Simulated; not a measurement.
**SnO3: one candidate structure**

Aim: relax SnO3 from this start, Ni3Sn (D0_19) type (P6_3/mmc, No. 194), and see where it ends.

Program: an electronic-structure code. Level of theory: DFT PBE, scalar-relativistic, plane waves, PAW. These are calculated values, not measurements.

**1. The starting structure**

Symmetry: P6_3/mmc, No. 194, hexagonal system. The conventional cell has a = 5.207 Å, b = 5.207 Å, c = 4.179 Å, α = 90.00°, β = 90.00°, γ = 120.00°. Sn (site symmetry -6m2) is surrounded by 12 O at 2.57 to 2.60 Å. O (site symmetry mm2) has 4 Sn at 2.57 to 2.60 Å and 8 O at 2.58 to 2.61 Å as nearest neighbours.

Coordinates:

```
Sn O
1.0
     5.20651    0.00000    0.00000
    -2.60326    4.50897    0.00000
     0.00000    0.00000    4.17903
Sn O
2 6
Direct
  0.33333 0.66667 0.25000
  0.66667 0.33333 0.75000
  0.83300 0.66600 0.25000
  0.16700 0.83300 0.75000
  0.33400 0.16700 0.25000
  0.16700 0.33400 0.75000
  0.83300 0.16700 0.25000
  0.66600 0.83300 0.75000
```

**2. Probe: one point at the start**

Contents of input.yaml:

```yaml
crystal:
  lattice:
    - [5.2065139504, 0.0, 0.0]
    - [-2.6032569752, 4.5089733462, 0.0]
    - [0.0, 0.0, 4.1790307703]
  atoms:
    - { symbol: Sn, position: [0.3333333333, 0.6666666667, 0.25] }
    - { symbol: Sn, position: [0.6666666667, 0.3333333333, 0.75] }
    - { symbol: O, position: [0.833, 0.666, 0.25] }
    - { symbol: O, position: [0.167, 0.833, 0.75] }
    - { symbol: O, position: [0.334, 0.167, 0.25] }
    - { symbol: O, position: [0.167, 0.334, 0.75] }
    - { symbol: O, position: [0.833, 0.167, 0.25] }
    - { symbol: O, position: [0.666, 0.833, 0.75] }
basis:
  ecutwfc: 420
kpoints:
  mp_grid: { grid: [6, 6, 4] }
hamiltonian:
  xc: pbe
scf:
  occupations: { method: gaussian, width: 0.1 }
  lower_state_search: "off"
output:
  forces: true
  stress: true
  eigenvalues: true
```

Started as:

```bash
> dft run input.yaml --threads 1 --pin off --max-ram 2560MiB --backend cpu --events-out ev --progress --plain --runs-dir out
```

The log of the run, shortened:

```text
[...]
SCF converged after 7 iterations
Free energy (F): -15434.302974 eV
[...]
E sigma→0 (E₀):  -15434.263313 eV
Entropy (-TS):   -0.079323 eV (-9.915 meV/atom)
Fermi energy:    7.386426 eV
[...]
--- Forces (eV/Å), atoms counted from 1 ---
  atom   1  Sn     0.00000000    -0.00000000     0.00000000
  atom   2  Sn     0.00000000     0.00000000     0.00000000
  atom   3  O      0.00000000    -1.45650336     0.00000000
  atom   4  O      1.26136891    -0.72825168     0.00000000
  atom   5  O      1.26136891     0.72825168     0.00000000
  atom   6  O     -0.00000000     1.45650336     0.00000000
  atom   7  O     -1.26136891     0.72825168     0.00000000
  atom   8  O     -1.26136891    -0.72825168     0.00000000
[...]
--- Stress (GPa, compression-positive) ---
      -20.953985       0.000000       0.000000
        0.000000     -20.953985       0.000000
        0.000000       0.000000     -17.050259
  P = ⅓ Tr σ = -19.6527 GPa (-196.527 kbar)
--- Band table (eV; the first three rows and the last of 21) ---
[...]
```

Run time: 4.2 s. Hardware: 1 thread of Arm Neoverse V2, shared host; peak memory 0.36 GiB.

From the probe: pressure -19.7 GPa, largest force 1.46 eV/Å, gap on this mesh none (metal). With stress or forces this large, a rough relaxation on a coarse mesh goes ahead of the careful one.

(Continued in part 2 of 3.)
